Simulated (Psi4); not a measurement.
# ROHF/def2-TZVPPD (density fitting, core potential) run of SnH3O2 (SMILES [OH][SnH][OH])

Aim: the vertical electron affinity of SnH3O2 at ROHF/def2-TZVPPD (density fitting, core potential), from 2 runs. 

The results are computed with Psi4 1.11.

4 further runs of the same task are left out: 3 that didn't finish, 1 set aside as unsound or not needed.

## (1) The system as given

SnH3O2: 6 atoms, total charge 0, spin state doublet. As SMILES, `[OH][SnH][OH]`. The coordinates come from a PBE0-D4/def2-TZVP relaxation. This is one conformer, not always the lowest.

Bond lengths: O1–Sn2 1.978 Å, Sn2–O3 1.963 Å, O1–H4 0.960 Å, Sn2–H5 1.748 Å, O3–H6 0.962 Å. Angles: O1–Sn2–O3 99.7°, O1–Sn2–H5 110.6°, O3–Sn2–H5 104.3°, Sn2–O1–H4 115.0°, Sn2–O3–H6 112.0°.

## (2) The energy at ROHF/def2-TZVPPD (density fitting, core potential)

File job.inp:

```
memory 1.6 GB

molecule system {
  0 2
  O     -2.35894512    -1.29389548    -0.44106208
  Sn     0.78801579     0.57164215    -1.20866883
  O      2.67188377    -0.07237651     1.92128455
  H     -3.49977278    -1.48041145    -1.83983735
  H      0.24301878     3.82877410    -1.17975602
  H      2.23497909    -1.67429735     2.66092336
  units au
  symmetry c1
}

set {
  basis     def2-TZVPPD
  reference rohf
  scf_type  df
}

energy('scf')
```

Run with:

```bash
psi4 job.inp job.out -n 1
```

job.out:

```text
[...]
    !!!  WARNING: ECP capability is in beta. Please check occupations closely.  !!!
[...]
  Running in c1 symmetry.
[...]
  Nuclear repulsion =  136.297544404421785
[...]
  Multiplicity = 2
[...]
  Nalpha       = 21
  Nbeta        = 20
[...]
    Number of basis functions: 187
[...]
   @DF-ROHF iter   1:  -364.61724655696491   -2.00502e+00   3.26178e-03 DIIS
[...]
   @DF-ROHF iter   9:  -364.89743509798961   -7.70205e-08   3.83789e-07 DIIS
[...]
    Orbital Energies [Eh]
    ---------------------
    Doubly Occupied:
       1A    -20.546697     2A    -20.540685     3A     -5.885311
       4A     -4.076087     5A     -4.075206     6A     -4.074137
       7A     -1.378814     8A     -1.362407     9A     -1.342303
      10A     -1.340818    11A     -1.339426    12A     -1.283564
      13A     -1.255355    14A     -0.694490    15A     -0.644561
      16A     -0.570486    17A     -0.513318    18A     -0.496200
      19A     -0.487076    20A     -0.469026
    Singly Occupied:
      21A     -0.168193
[...]
  @DF-ROHF Final Energy:  -364.89743509798961
   => Energetics <=
    Nuclear Repulsion Energy =            136.2975444044217852
    One-Electron Energy =                -857.2872382040012553
    Two-Electron Energy =                 356.0922587015898557
    Total Energy =                       -364.8974350979896712
[...]
 Multipole Moments:
 ------------------------------------------------------------------------------------
     Multipole            Electronic (a.u.)      Nuclear  (a.u.)        Total (a.u.)
 ------------------------------------------------------------------------------------
 L = 1.  Multiply by 2.5417464519 to convert [e a0] to [Debye]
 Dipole X            :          7.0791647           -7.2405098           -0.1613451
 Dipole Y            :         10.1070902          -10.2161759           -0.1090858
 Dipole Z            :        -18.2204431           17.0770848           -1.1433583
 Magnitude           :                                                    1.1598276
[...]
```

It took 2.4 s on 1 thread of AMD EPYC 9R45 (Zen 5), shared host; peak memory 0.33 GiB.

## (3) The singlet anion

File job.dat:

```
memory 1.6 GB

molecule {
  -1 1
  O     -1.248300    -0.684700    -0.233400
  Sn     0.417000     0.302500    -0.639600
  O      1.413900    -0.038300     1.016700
  H     -1.852000    -0.783400    -0.973600
  H      0.128600     2.026100    -0.624300
  H      1.182700    -0.886000     1.408100
  symmetry c1
}

set {
  reference rhf
  scf_type df
}

result = energy("scf/def2-TZVPPD")
```

Run with:

```bash
psi4 -i job.dat -o job.out -n 1
```

job.out:

```text
[...]
    !!!  WARNING: ECP capability is in beta. Please check occupations closely.  !!!
[...]
  Running in c1 symmetry.
[...]
  Nuclear repulsion =  136.297544318308439
[...]
  Multiplicity = 1
[...]
  Nalpha       = 21
  Nbeta        = 21
[...]
    Number of basis functions: 187
[...]
   @DF-RHF iter   1:  -364.53437255494919   -1.90754e+00   5.06606e-03 DIIS/ADIIS
[...]
   @DF-RHF iter   9:  -364.92919776796151   -3.63266e-07   6.87900e-07 DIIS
[...]
    Orbital Energies [Eh]
    ---------------------
    Doubly Occupied:
       1A    -20.342581     2A    -20.341671     3A     -5.632079
       4A     -3.822675     5A     -3.821580     6A     -3.819093
       7A     -1.148677     8A     -1.132120     9A     -1.089050
      10A     -1.086601    11A     -1.086560    12A     -1.063483
      13A     -1.040254    14A     -0.492242    15A     -0.449002
      16A     -0.370522    17A     -0.318321    18A     -0.306079
      19A     -0.294746    20A     -0.263826    21A     -0.061721
[...]
  @DF-RHF Final Energy:  -364.92919776796151
   => Energetics <=
    Nuclear Repulsion Energy =            136.2975443183084394
    One-Electron Energy =                -866.4876518321659660
    Two-Electron Energy =                 365.2609097458960719
    Total Energy =                       -364.9291977679615115
[...]
 Multipole Moments:
 ------------------------------------------------------------------------------------
     Multipole            Electronic (a.u.)      Nuclear  (a.u.)        Total (a.u.)
 ------------------------------------------------------------------------------------
 L = 1.  Multiply by 2.5417464519 to convert [e a0] to [Debye]
 Dipole X            :          6.7225772           -7.2405098           -0.5179326
 Dipole Y            :         10.0519633          -10.2161760           -0.1642127
 Dipole Z            :        -17.1185782           17.0770848           -0.0414934
 Magnitude           :                                                    0.5449236
[...]
```

It took 2.4 s on 1 thread of AMD EPYC 9R45 (Zen 5), shared host; peak memory 0.33 GiB.

## (4) Results

Level: ROHF/def2-TZVPPD (density fitting, core potential).

| quantity | value |
| --- | --- |
| doublet SnH3O2: total energy | -364.89744 Eh |
| doublet SnH3O2: dipole moment | 2.95 D |
| singlet anion: total energy | -364.92920 Eh |
| singlet anion: HOMO energy | -1.68 eV |
| singlet anion: LUMO energy | 4.88 eV |
| singlet anion: HOMO–LUMO gap (to an unbound level, set by the basis) | 6.56 eV |
| vertical electron affinity (to the singlet anion) | 0.864 eV |

**Reading.** At fixed nuclei the extra electron is bound by 0.86 eV (19.9 kcal/mol).
